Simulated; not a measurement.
# Ca2TiN2: one candidate of a structure search, part 3 of 3

The task: take a trial cell of Ca2TiN2 to zero force and stress.

DFT PBE, scalar-relativistic, plane waves, PAW. Earlier steps stand in the parts before.

## (5) Second relaxation, mesh chosen anew

input.yaml

```yaml
crystal:
  lattice:
    - [6.1421618064, 0.0, 0.0]
    - [-3.0710809032, 5.3192681585, 0.0]
    - [0.0, 0.0, 4.3486877759]
  atoms:
    - { symbol: Ca, position: [0.3333333333, 0.6666666667, 0.0] }
    - { symbol: Ca, position: [0.6666666667, 0.3333333333, 0.0] }
    - { symbol: Ti, position: [0.0, 0.0, 0.0], spin: 2.67 }
    - { symbol: "N", position: [0.3333333333, 0.6666666667, 0.5], spin: -1.12 }
    - { symbol: "N", position: [0.6666666667, 0.3333333333, 0.5], spin: -1.12 }
basis:
  ecutwfc: 420
kpoints:
  mp_grid: { grid: [6, 6, 10] }
hamiltonian:
  xc: pbe
scf:
  occupations: { method: gaussian, width: 0.1 }
output:
  forces: true
  stress: true
  eigenvalues: true
  populations: true
magnetization:
  spin_polarized: true
relax:
  adjacent_minimum: "off"
  f_tol: 0.01
  max_steps: 80
  cell: { stress_tol: 0.05 }
```

Run with:

```console
dft run input.yaml --threads 1 --pin off --max-ram 2560MiB --backend cpu --events-out ev --progress --plain --runs-dir out
```

The log of the run:

```text
Warning: where an SCF of this run starts from atoms to list the orders of its open shells, Ti (site 2, from 0) starts with 2.00 μB on its 3d shell, in the place of the 2.67 μB that the deck gives it: its open shells can hold no more by Hund's first rule. To start from spheres of the given moment, type scf.initial_density.shell_occupations: []
Warning: RAYON_NUM_THREADS=1 ignored (pool sized by the plan → 1); use --threads N
[... 10 set-up lines as earlier in the session ...]
Crystal: 5 atoms, lattice volume = 142.079 Å³
Basis set: ecut = 420 eV, 2793 PW (Γ), exchange–correlation on 90×90×60 points (8 copies of the dense FFT grid, shifted against one another)
Bands: 29, of which v1, the nominal top of the filled ones, is band 21 counted from 1 (20 counted from 0)
[... 2 set-up lines as earlier in the session ...]
Magnetic group: BNS 191.233 (UNI 1463), of the structure as read, at distance tolerance 5.2e-5 Å
k-points: 42 of 360
[... 8 set-up lines as earlier in the session ...]
Starting moments: Σ|m| = 4.91 μB on 3 of 5 sites
[... 2 set-up lines as earlier in the session ...]
SCF iter   1: F=—  HF=-6894.459704 eV  |F-HF|=—  |Δ(HF+E_count)|=         —  Δρ=3.35e-2 (↑3.35e-2 ↓2.94e-2)  dr2=7.33e0  dr2_m=7.86e-2  M=0.358 μB ∫|m|=4.669 μB  β_m=0.30  ethr=3.10e-3  ⟨swp⟩=7.8  Hψ=12991  notcnv=0
Mixer restart at iter 1: flushing history
preconditioner: auto → Kerker (q_TF=auto, 2.227 Å⁻¹)  [metal: Δε(μ)=0.003 eV  Ē_g=4.503 eV  σ=0.100 eV  W_gap=0.02  n_scr=26 (ndim 8)  ℏωp=13.2 eV  f_vac=0.000  D(μ)=6.85/eV (n_scr^D=58)]
spin=Collinear: Kerker preconditioning applied to the charge; magnetization (m = ρ↑ − ρ↓) channel mixes plain (no charge-response kernel on spin).
SCF iter   2: F=—  HF=-6892.877638 eV  |F-HF|=—  |Δ(HF+E_count)|=    1.58e0  Δρ=2.16e-2 (↑2.16e-2 ↓1.53e-2)  dr2=2.63e0  dr2_m=6.30e-2  M=0.373 μB ∫|m|=4.867 μB  β_m=0.48  ethr=3.10e-3  ⟨swp⟩=2.6  Hψ=4522  notcnv=0  defer=97
SCF iter   3: F=—  HF=-6893.187385 eV  |F-HF|=—  |Δ(HF+E_count)|=   3.10e-1  Δρ=8.98e-3 (↑8.98e-3 ↓8.25e-3)  dr2=8.37e-1  dr2_m=1.78e-2  M=0.509 μB ∫|m|=5.071 μB  β_m=0.74  ethr=3.10e-3  ⟨swp⟩=3.3  Hψ=4659  notcnv=0  defer=99
SCF iter   4: F=—  HF=-6893.399147 eV  |F-HF|=—  |Δ(HF+E_count)|=   2.12e-1  Δρ=5.87e-3 (↑5.87e-3 ↓4.33e-3)  dr2=1.99e-1  dr2_m=1.08e-2  M=0.725 μB ∫|m|=5.350 μB  β_m=0.87  ethr=1.99e-3  ⟨swp⟩=2.7  Hψ=4486  notcnv=0  defer=127
SCF iter   5: F=—  HF=-6893.394675 eV  |F-HF|=—  |Δ(HF+E_count)|=         —  Δρ=4.62e-3 (↑4.62e-3 ↓1.52e-3)  dr2=4.56e-2  dr2_m=7.96e-3  M=0.757 μB ∫|m|=5.725 μB  β_m=0.87  ethr=4.73e-4  ⟨swp⟩=2.5  Hψ=4670  notcnv=0  defer=124
Mixer restart at iter 5: flushing history
SCF iter   6: F=—  HF=-6893.449635 eV  |F-HF|=—  |Δ(HF+E_count)|=   5.50e-2  Δρ=2.06e-3 (↑2.06e-3 ↓1.95e-3)  dr2=2.21e-2  dr2_m=3.25e-3  M=0.781 μB ∫|m|=5.856 μB  β_m=0.93  ethr=1.09e-4  ⟨swp⟩=2.0  Hψ=3792  notcnv=0  defer=121
SCF iter   7: F=—  HF=-6893.447318 eV  |F-HF|=—  |Δ(HF+E_count)|=   2.32e-3  Δρ=1.82e-3 (↑1.82e-3 ↓5.91e-4)  dr2=4.14e-3  dr2_m=1.21e-3  M=0.858 μB ∫|m|=5.851 μB  β_m=0.88  ethr=5.26e-5  ⟨swp⟩=2.2  Hψ=3795  notcnv=0  defer=103
SCF iter   8: F=—  HF=-6893.450543 eV  |F-HF|=—  |Δ(HF+E_count)|=   3.23e-3  Δρ=5.53e-4 (↑5.53e-4 ↓2.55e-4)  dr2=8.49e-4  dr2_m=1.15e-4  M=0.879 μB ∫|m|=5.865 μB  β_m=0.85  ethr=9.86e-6  ⟨swp⟩=2.1  Hψ=4714  notcnv=0  defer=99
SCF iter   9: F=—  HF=-6893.451079 eV  |F-HF|=—  |Δ(HF+E_count)|=   5.35e-4  Δρ=2.96e-4 (↑2.96e-4 ↓1.64e-4)  dr2=4.77e-4  dr2_m=3.18e-5  M=0.893 μB ∫|m|=5.868 μB  β_m=0.92  ethr=2.02e-6  ⟨swp⟩=2.0  Hψ=3972  notcnv=0  defer=99
SCF iter  10: F=—  HF=-6893.451256 eV  |F-HF|=—  |Δ(HF+E_count)|=   1.77e-4  Δρ=1.93e-4 (↑1.93e-4 ↓1.47e-4)  dr2=1.84e-4  dr2_m=1.21e-5  M=0.898 μB ∫|m|=5.884 μB  β_m=0.83  ethr=1.13e-6  ⟨swp⟩=2.0  Hψ=3023  notcnv=0  defer=99
SCF iter  11: F=—  HF=-6893.451359 eV  |F-HF|=—  |Δ(HF+E_count)|=   1.03e-4  Δρ=5.31e-5 (↑5.31e-5 ↓4.59e-5)  dr2=2.14e-5  dr2_m=9.27e-7  M=0.904 μB ∫|m|=5.891 μB  β_m=0.91  ethr=4.39e-7  ⟨swp⟩=2.0  Hψ=3092  notcnv=0  defer=99
SCF iter  12: F=—  HF=-6893.451405 eV  |F-HF|=—  |Δ(HF+E_count)|=   4.54e-5  Δρ=1.92e-5 (↑1.92e-5 ↓1.51e-5)  dr2=2.19e-6  dr2_m=1.40e-7  M=0.905 μB ∫|m|=5.893 μB  β_m=0.96  ethr=5.10e-8  ⟨swp⟩=2.2  Hψ=3717  notcnv=0  defer=99
SCF iter  13: F=—  HF=-6893.451405 eV  |F-HF|=—  |Δ(HF+E_count)|=   6.17e-7  Δρ=5.00e-6 (↑5.00e-6 ↓3.23e-6)  dr2=1.24e-7  dr2_m=6.80e-9  M=0.905 μB ∫|m|=5.893 μB  β_m=0.95  ethr=5.22e-9  ⟨swp⟩=2.0  Hψ=3042  notcnv=0  defer=99
SCF iter  14: F=—  HF=-6893.451405 eV  |F-HF|=—  |Δ(HF+E_count)|=   1.71e-8  Δρ=3.38e-6 (↑3.38e-6 ↓1.21e-6)  dr2=2.79e-8  dr2_m=4.05e-9  M=0.905 μB ∫|m|=5.893 μB  β_m=0.98  ethr=2.95e-10  ⟨swp⟩=2.1  Hψ=3509  notcnv=0  defer=99
SCF iter  15: F=-6893.451405 eV  HF=-6893.451405 eV  |F-HF|=4.55e-9  |Δ(HF+E_count)|=   4.97e-9  Δρ=1.62e-6 (↑1.62e-6 ↓6.24e-7)  dr2=6.51e-9  dr2_m=8.71e-10  M=0.905 μB ∫|m|=5.893 μB  ethr=6.65e-11  ⟨swp⟩=7.7  Hψ=10270  notcnv=0
SCF 1 converged in 15 iterations: F = -6893.451405 eV  dr2 = 6.51e-9
relax step   1: F+E_penalty+E_count = -6893.45140518 eV  Δ(F+E_penalty+E_count) = +0.000e0 eV  max|allowed force component| = 7.425e-17 eV/Å  Δτ_max = 0.0000 Å  P = +0.105 GPa  Ω = 142.079 Å³  (15 SCF iters, dr2 threshold 1.00e-7 eV, accepted)
Crystal: 5 atoms, lattice volume = 142.259 Å³
Initial density: handed on by an earlier stage of this run
Starting moments: Σ|m| = 4.91 μB on 3 of 5 sites; this step starts from the density that it was given
Initial wavefunctions: those handed on with the density
iter 1 solved again at ethr=1.83e-7 eV; its pass at ethr=3.10e-3 eV (dr2=7.70e-5 eV) is discarded
SCF iter   1: F=—  HF=-6893.451423 eV  |F-HF|=—  |Δ(HF+E_count)|=         —  Δρ=1.41e-4 (↑1.41e-4 ↓9.66e-5)  dr2=7.80e-5  dr2_m=8.34e-6  M=0.904 μB ∫|m|=5.900 μB  β_m=0.65  ethr=1.83e-7  ⟨swp⟩=2.1  Hψ=12373  notcnv=0
preconditioner: auto → none  [metal: Δε(μ)=0.017 eV  Ē_g=4.980 eV  σ=0.100 eV  W_gap=0.10  n_scr=8 (ndim 8)  ℏωp=13.2 eV  f_vac=0.000  D(μ)=2.37/eV (n_scr^D=8)]
SCF iter   2: F=—  HF=-6893.451455 eV  |F-HF|=—  |Δ(HF+E_count)|=   3.21e-5  Δρ=1.26e-4 (↑1.19e-4 ↓1.26e-4)  dr2=9.00e-5  dr2_m=3.23e-6  M=0.907 μB ∫|m|=5.898 μB  β_m=0.33  ethr=1.83e-7  ⟨swp⟩=2.0  Hψ=3309  notcnv=0
SCF iter   3: F=—  HF=-6893.451454 eV  |F-HF|=—  |Δ(HF+E_count)|=   7.45e-7  Δρ=5.66e-5 (↑5.66e-5 ↓4.21e-5)  dr2=1.73e-6  dr2_m=2.86e-6  M=0.906 μB ∫|m|=5.900 μB  β_m=0.49  ethr=1.83e-7  ⟨swp⟩=2.0  Hψ=3201  notcnv=0
SCF iter   4: F=—  HF=-6893.451457 eV  |F-HF|=—  |Δ(HF+E_count)|=   3.16e-6  Δρ=2.55e-5 (↑2.55e-5 ↓1.45e-5)  dr2=2.06e-7  dr2_m=4.70e-7  M=0.906 μB ∫|m|=5.900 μB  β_m=0.61  ethr=4.12e-9  ⟨swp⟩=2.0  Hψ=4187  notcnv=0
SCF iter   5: F=—  HF=-6893.451457 eV  |F-HF|=—  |Δ(HF+E_count)|=   3.51e-7  Δρ=8.06e-6 (↑8.06e-6 ↓6.66e-6)  dr2=1.92e-7  dr2_m=3.84e-8  M=0.906 μB ∫|m|=5.901 μB  β_m=0.54  ethr=4.90e-10  ⟨swp⟩=2.3  Hψ=4218  notcnv=0
SCF iter   6: F=—  HF=-6893.451457 eV  |F-HF|=—  |Δ(HF+E_count)|=   1.01e-7  Δρ=9.04e-6 (↑9.04e-6 ↓2.75e-6)  dr2=3.62e-7  dr2_m=2.47e-8  M=0.906 μB ∫|m|=5.901 μB  β_m=0.62  ethr=4.58e-10  ⟨swp⟩=2.1  Hψ=3946  notcnv=0
SCF iter   7: F=-6893.451457 eV  HF=-6893.451457 eV  |F-HF|=1.61e-10  |Δ(HF+E_count)|=   6.20e-9  Δρ=1.89e-6 (↑1.89e-6 ↓1.04e-6)  dr2=4.92e-9  dr2_m=2.22e-9  M=0.906 μB ∫|m|=5.901 μB  ethr=4.58e-10  ⟨swp⟩=2.0  Hψ=6970  notcnv=0
SCF 2 converged in 7 iterations: F = -6893.451457 eV  dr2 = 4.92e-9
relax step   2: F+E_penalty+E_count = -6893.45145747 eV  Δ(F+E_penalty+E_count) = -5.230e-5 eV  max|allowed force component| = 6.291e-17 eV/Å  Δτ_max = 0.0000 Å  P = +0.023 GPa  Ω = 142.259 Å³  energy of the carried Pulay correction = -1.547e-4 eV  (7 SCF iters, dr2 threshold 2.37e-7 eV, accepted)
Crystal: 5 atoms, lattice volume = 142.314 Å³
iter 1 solved again at ethr=1.26e-8 eV; its pass at ethr=3.10e-3 eV (dr2=5.27e-6 eV) is discarded
SCF iter   1: F=—  HF=-6893.451418 eV  |F-HF|=—  |Δ(HF+E_count)|=         —  Δρ=3.76e-5 (↑3.76e-5 ↓2.57e-5)  dr2=5.32e-6  dr2_m=6.41e-7  M=0.906 μB ∫|m|=5.903 μB  β_m=0.65  ethr=1.26e-8  ⟨swp⟩=2.1  Hψ=12376  notcnv=0
preconditioner: auto → none  [metal: Δε(μ)=0.061 eV  Ē_g=4.980 eV  σ=0.100 eV  W_gap=0.31  n_scr=8 (ndim 8)  ℏωp=13.2 eV  f_vac=0.000  D(μ)=2.34/eV (n_scr^D=8)]
SCF iter   2: F=—  HF=-6893.451420 eV  |F-HF|=—  |Δ(HF+E_count)|=   1.96e-6  Δρ=3.24e-5 (↑3.12e-5 ↓3.24e-5)  dr2=6.09e-6  dr2_m=2.43e-7  M=0.907 μB ∫|m|=5.902 μB  β_m=0.33  ethr=1.26e-8  ⟨swp⟩=2.1  Hψ=3420  notcnv=0
SCF iter   3: F=—  HF=-6893.451420 eV  |F-HF|=—  |Δ(HF+E_count)|=   4.65e-8  Δρ=1.54e-5 (↑1.54e-5 ↓1.15e-5)  dr2=1.17e-7  dr2_m=2.16e-7  M=0.906 μB ∫|m|=5.903 μB  β_m=0.49  ethr=1.26e-8  ⟨swp⟩=2.0  Hψ=3204  notcnv=0
SCF iter   4: F=—  HF=-6893.451420 eV  |F-HF|=—  |Δ(HF+E_count)|=   2.20e-7  Δρ=7.09e-6 (↑7.09e-6 ↓4.21e-6)  dr2=1.39e-8  dr2_m=3.79e-8  M=0.906 μB ∫|m|=5.903 μB  β_m=0.62  ethr=2.79e-10  ⟨swp⟩=2.1  Hψ=4175  notcnv=0
SCF iter   5: F=—  HF=-6893.451420 eV  |F-HF|=—  |Δ(HF+E_count)|=   2.98e-8  Δρ=2.13e-6 (↑2.13e-6 ↓1.74e-6)  dr2=1.42e-8  dr2_m=2.46e-9  M=0.906 μB ∫|m|=5.903 μB  β_m=0.55  ethr=3.32e-11  ⟨swp⟩=2.2  Hψ=4200  notcnv=0
SCF iter   6: F=—  HF=-6893.451420 eV  |F-HF|=—  |Δ(HF+E_count)|=   5.75e-9  Δρ=9.88e-7 (↑9.88e-7 ↓5.84e-7)  dr2=1.23e-9  dr2_m=5.07e-10  M=0.906 μB ∫|m|=5.903 μB  β_m=0.62  ethr=3.32e-11  ⟨swp⟩=2.0  Hψ=3968  notcnv=0
SCF iter   7: F=-6893.451420 eV  HF=-6893.451420 eV  |F-HF|=1.09e-11  |Δ(HF+E_count)|=   2.26e-9  Δρ=5.26e-7 (↑5.26e-7 ↓2.96e-7)  dr2=4.40e-10  dr2_m=1.70e-10  M=0.907 μB ∫|m|=5.903 μB  ethr=2.93e-12  ⟨swp⟩=1.9  Hψ=6876  notcnv=0
SCF 3 converged in 7 iterations: F = -6893.451420 eV  dr2 = 4.40e-10
relax step   3: F+E_penalty+E_count = -6893.45142047 eV  Δ(F+E_penalty+E_count) = +3.700e-5 eV  max|allowed force component| = 1.455e-16 eV/Å  Δτ_max = 0.0000 Å  P = +0.001 GPa  Ω = 142.314 Å³  energy of the carried Pulay correction = -2.015e-4 eV  (7 SCF iters, dr2 threshold 1.05e-8 eV, accepted)
Initial wavefunctions: pseudopotential atomic-orbital guess (no wavefunctions were taken with the density)
iter 1 solved again at ethr=6.45e-7 eV; its pass at ethr=3.10e-3 eV (dr2=2.71e-4 eV) is discarded
SCF iter   1: F=—  HF=-6893.451622 eV  |F-HF|=—  |Δ(HF+E_count)|=         —  Δρ=5.09e-6 (↑5.09e-6 ↓4.23e-6)  dr2=1.14e-7  dr2_m=6.02e-9  M=0.907 μB ∫|m|=5.903 μB  β_m=0.65  ethr=6.45e-7  ⟨swp⟩=3.0  Hψ=18011  notcnv=0
eigensolver tolerance schedule: the retry pair's looser diagonalisation over-reported the residual by 2379.17 of it (diagonalisation noise at 0.98 of the residual, at the tolerance the schedule requests for it); recorded, not acted on — ethr = c·dr2/N_el stays at c = 1.0e-1
preconditioner: auto → none  [metal: Δε(μ)=0.062 eV  Ē_g=4.981 eV  σ=0.100 eV  W_gap=0.31  n_scr=8 (ndim 8)  ℏωp=13.2 eV  f_vac=0.000  D(μ)=2.33/eV (n_scr^D=8)]
SCF iter   2: F=—  HF=-6893.451621 eV  |F-HF|=—  |Δ(HF+E_count)|=   1.23e-6  Δρ=7.69e-6 (↑7.69e-6 ↓5.60e-6)  dr2=3.86e-7  dr2_m=4.35e-9  M=0.906 μB ∫|m|=5.903 μB  β_m=0.30  ethr=2.71e-10  ⟨swp⟩=3.1  Hψ=4165  notcnv=0
SCF iter   3: F=—  HF=-6893.451621 eV  |F-HF|=—  |Δ(HF+E_count)|=   1.07e-7  Δρ=2.16e-6 (↑1.43e-6 ↓2.16e-6)  dr2=6.53e-9  dr2_m=9.02e-10  M=0.907 μB ∫|m|=5.903 μB  β_m=0.61  ethr=2.71e-10  ⟨swp⟩=2.0  Hψ=3217  notcnv=0
SCF iter   4: F=—  HF=-6893.451621 eV  |F-HF|=—  |Δ(HF+E_count)|=   4.87e-8  Δρ=8.91e-7 (↑8.91e-7 ↓5.30e-7)  dr2=3.11e-9  dr2_m=2.50e-10  M=0.907 μB ∫|m|=5.903 μB  β_m=0.77  ethr=1.55e-11  ⟨swp⟩=2.0  Hψ=3232  notcnv=0
SCF iter   5: F=—  HF=-6893.451621 eV  |F-HF|=—  |Δ(HF+E_count)|=   5.47e-9  Δρ=3.53e-7 (↑3.53e-7 ↓1.34e-7)  dr2=2.92e-10  dr2_m=5.75e-11  M=0.907 μB ∫|m|=5.903 μB  β_m=0.80  ethr=7.41e-12  ⟨swp⟩=2.0  Hψ=3198  notcnv=0
SCF iter   6: F=—  HF=-6893.451621 eV  |F-HF|=—  |Δ(HF+E_count)|=  6.55e-11  Δρ=8.74e-8 (↑8.74e-8 ↓7.35e-8)  dr2=1.22e-11  dr2_m=6.54e-12  M=0.907 μB ∫|m|=5.903 μB  β_m=0.78  ethr=1.00e-12  ⟨swp⟩=2.9  Hψ=4274  notcnv=0
SCF iter   7: F=—  HF=-6893.451621 eV  |F-HF|=—  |Δ(HF+E_count)|=  8.19e-12  Δρ=1.26e-7 (↑1.26e-7 ↓2.89e-8)  dr2=7.10e-11  dr2_m=4.26e-12  M=0.907 μB ∫|m|=5.903 μB  β_m=0.81  ethr=1.00e-12  ⟨swp⟩=1.3  Hψ=2478  notcnv=0
SCF iter   8: F=-6893.451621 eV  HF=-6893.451621 eV  |F-HF|=1.00e-11  |Δ(HF+E_count)|=  1.82e-12  Δρ=5.02e-8 (↑5.02e-8 ↓1.77e-8)  dr2=7.47e-12  dr2_m=8.12e-13  M=0.907 μB ∫|m|=5.903 μB  ethr=1.00e-12  ⟨swp⟩=2.0  Hψ=6990  notcnv=0
SCF 4 converged in 8 iterations: F = -6893.451621 eV  dr2 = 7.47e-12
relax step   4: F+E_penalty+E_count = -6893.45162089 eV  Δ(F+E_penalty+E_count) = -2.004e-4 eV  max|allowed force component| = 1.300e-16 eV/Å  Δτ_max = 0.0000 Å  P = +0.003 GPa  Ω = 142.314 Å³  stress off target by 4.62e-3 GPa  SCF on the basis re-selected at this cell (its energy is not comparable with the rows above)  (8 SCF iters)
basis re-selected at this cell: Δ(F+E_penalty+E_count) = -2.004e-4 eV, ΔP = +0.002 GPa vs the last step (what re-selecting the basis moved, of the pressure what is left beyond the Pulay correction that the steps carried, after the strain that the cell walked since its last selection, with what the two solves' SCF thresholds leave and, on support functions, any second-order correction that the steps lacked; it is no measure of the basis error at this ecutwfc). This SCF's stress stands 4.62e-3 GPa from its target on what of the cell is left free (relax.cell.stress_tol is 5.00e-2 GPa) and its largest allowed force component is 1.30e-16 eV/Å (relax.f_tol is 1.00e-2 eV/Å): within both
SCF converged after 8 iterations
Magnetization: 0.9065 μB (21.4533 up, 20.5467 down)
Absolute magnetization: 5.9138 μB (∫|ρ↑−ρ↓|, with the PAW one-centre terms)
Spin contamination: 2.2129 ħ² per cell (⟨S²⟩ above its minimum at these occupations)
Per-site moments (μB) at R_I (Å): [(0.014963238797539828, 0.8983389332324077), (0.014963238797539767, 0.8983389332324077), (2.4330226541029947, 1.4628479459237962), (-1.0139764821421995, 0.8983389332324077), (-1.0139764821421995, 0.8983389332324077)]
Free energy (F): -6893.451621 eV
Harris-Foulkes:  -6893.451621 eV  (|F-HF|=1.00e-11)
Internal energy: -6893.439941 eV  (E = F + TS)
E sigma→0 (E₀):  -6893.445781 eV
Entropy (-TS):   -0.011679 eV (-2.336 meV/atom)
Fermi energy:    3.874192 eV
--- Per-component energies (eV) ---
  E_band       = -625.837367
  E_kinetic    = 1076.265847
  E_local      = -3583.354883  (includes V_loc(G=0)·N_el)
  E_nonlocal   = 237.193330
  E_hartree    = 1295.839583
  E_xc         = -484.548735
  E_vxc        = -606.624222  (∫ρ·V_xc dr)
  E_paw        = -3020.432317  (= ΣΔE_a)
  E_vpaw       = -340.996792  (= ΣTr[D̂ρ^β])
  E_aug_tail   = 0.000271  (compensation charges beyond the density's cutoff)
  E_ewald      = -2414.403037
  E_smearing   = -0.011679  (= −TS)
  E_closure    = 0.000000  (closes the sum)
  Σ components = -6893.451621   (vs F -6893.451621, Δ=0.00e0)
--- Forces (eV/Å), atoms counted from 1 ---
  atom   1  Ca    -0.00000000     0.00000000     0.00000000
  atom   2  Ca     0.00000000    -0.00000000     0.00000000
  atom   3  Ti     0.00000000     0.00000000     0.00000000
  atom   4  N      0.00000000    -0.00000000     0.00000000
  atom   5  N      0.00000000     0.00000000     0.00000000
  max |Σ_I F_I| component: 6.13e-17 eV/Å
--- Stress (GPa, compression-positive) ---
        0.001792       0.000000      -0.000000
        0.000000       0.001792      -0.000000
       -0.000000      -0.000000       0.004616
  P = ⅓ Tr σ = 0.0027 GPa (0.027 kbar)
--- Band table (eV; the first three rows and the last of 84) ---
  k-point 0 ↑: bands = ["-53.9730", "-36.0393", "-36.0129", "-30.4620", "-30.1972", "-30.1972", "-17.3244", "-17.3244", "-17.1867", "-17.1867", "-16.9391", "-16.9061", "-7.4495", "-7.1264", "1.2263", "2.9745", "2.9745", "3.1603", "3.8240", "3.8240", "4.2283", "4.2283", "4.2558", "4.2558", "4.3066", "4.7330", "5.8905", "5.8905", "7.5420"]
  k-point 1 ↑: bands = ["-53.9730", "-36.0391", "-36.0127", "-30.4623", "-30.1971", "-30.1971", "-17.3239", "-17.3239", "-17.1862", "-17.1862", "-16.9533", "-16.9193", "-7.3738", "-7.0532", "1.2627", "2.9751", "2.9751", "3.1994", "3.7626", "3.7626", "4.0886", "4.1616", "4.1616", "4.3166", "4.3166", "4.4818", "5.8123", "5.8123", "7.4276"]
  k-point 2 ↑: bands = ["-53.9729", "-36.0386", "-36.0122", "-30.4631", "-30.1971", "-30.1971", "-17.3225", "-17.3225", "-17.1851", "-17.1851", "-16.9900", "-16.9534", "-7.1689", "-6.8553", "1.3438", "2.9753", "2.9753", "3.3162", "3.5849", "3.6426", "3.6426", "3.8736", "4.0014", "4.0014", "4.4317", "4.4317", "5.6403", "5.6403", "7.3139"]
  k-point 41 ↓: bands = ["-52.0662", "-36.0003", "-36.0003", "-28.8920", "-28.1174", "-28.1174", "-17.2834", "-17.1999", "-17.1999", "-17.1493", "-17.1493", "-17.1162", "-8.1185", "-8.1185", "1.1564", "1.1564", "1.3675", "1.9946", "1.9946", "2.7235", "4.2065", "4.9690", "4.9690", "5.3238", "5.3238", "6.0878", "6.0878", "6.3412", "6.8607"]
--- Relaxed structure (3 steps of the walk, 3 accepted, 1 SCFs on fresh bases) ---
  F+E_penalty+E_count = -6893.45162089 eV   max|allowed force component| = 1.300e-16 eV/Å   (the final SCF, on the basis selected at the relaxed cell)
  cell:  # Å, volume = 142.3143 Å³
    - [6.1423684026370555, 0.0, 0.0]
    - [-3.0711842013185278, 5.319447076086533, 0.0]
    - [0.0, 0.0, 4.355582706581371]
  atoms:
    - { symbol: Ca, position: [0.3333333333333333, 0.6666666666666666, 0.0] }
    - { symbol: Ca, position: [0.6666666666666665, 0.3333333333333333, 0.0] }
    - { symbol: Ti, position: [-6.899188905010835e-36, -1.3275779522672774e-35, 0.0] }
    - { symbol: N, position: [0.3333333333333333, 0.6666666666666666, 0.4999999999999999] }
    - { symbol: N, position: [0.6666666666666665, 0.3333333333333333, 0.4999999999999999] }
--- Löwdin populations: 5 sites ---
  site symbol       q [e]    m [muB]
     0     Ca      8.5374     0.1062
     1     Ca      8.5374     0.1062
     2     Ti     11.7855     2.9756
     3      N      6.1105    -1.2945
     4      N      6.1105    -1.2945
  spilling = 0.021874 (of n_electrons = 42.000000)
```

Wall time 2 min (1 thread of AMD EPYC (Zen 3), shared host); peak memory 0.63 GiB.

The steps of the relaxation:

```csv
step,energy from step 1 (eV/cell),largest force component (eV/Å),pressure (GPa),volume (Å³)
1,0.0000,0.0000,0.10,142.08
2,-0.0001,0.0000,0.02,142.26
3,0.0000,0.0000,0.00,142.31
4,-0.0002,0.0000,0.00,142.31
```

Step 1 is the start. Step 4 repeats the geometry before it on a plane-wave basis chosen anew for that cell, so its energy need not be comparable with the rows above.

|  | before | after | change |
| --- | --- | --- | --- |
| a (Å) | 6.142 | 6.142 | 0.0 % |
| b (Å) | 6.142 | 6.142 | 0.0 % |
| c (Å) | 4.349 | 4.356 | +0.2 % |
| volume (Å³/atom) | 28.42 | 28.46 | +0.2 % |
| shortest distance (Å) | 2.174 | 2.178 | +0.2 % |
| space group (0.01 Å) | P6/mmm | P6/mmm | same |

Forces and stress were held to the start's 24 operations: a distortion of lower symmetry was not tested.

Site by site:

| atom | moment in the atom's sphere (μB) | Löwdin electrons |
| --- | --- | --- |
| Ca1 | 0.01 | 8.54 |
| Ca2 | 0.01 | 8.54 |
| Ti3 | 2.43 | 11.79 |
| N4 | -1.01 | 6.11 |
| N5 | -1.01 | 6.11 |

The Löwdin counts miss 0.92 of the 42 electrons, which the atomic orbitals do not span, so they are no charges.

## (6) What came out

The summary covers parts 1 to 3. Changes of volume or cell count from the first structure of part 1.

| quantity | value |
| --- | --- |
| symmetry at the end (tolerance 0.05 Å) | space group P6/mmm (No. 191) |
| conventional cell | a = 6.142 Å, b = 6.142 Å, c = 4.356 Å, α = 90.00°, β = 90.00°, γ = 120.00° |
| volume | 28.46 Å³/atom |
| energy over the elements (uncorrected; H, N, O, F and Cl as molecules) | +1.59 eV/atom |
| gap on the mesh | none (metal) |
| total moment | 0.91 μB/cell |

What this shows: The space group P6/mmm (No. 191) is kept, and the volume per atom grows by 72.7 % from the first guess. The formation energy is positive, so the separate elements lie lower. No finished test with a distortion of lower symmetry is shown, so the end may be a saddle point. Other magnetic orders were not searched.
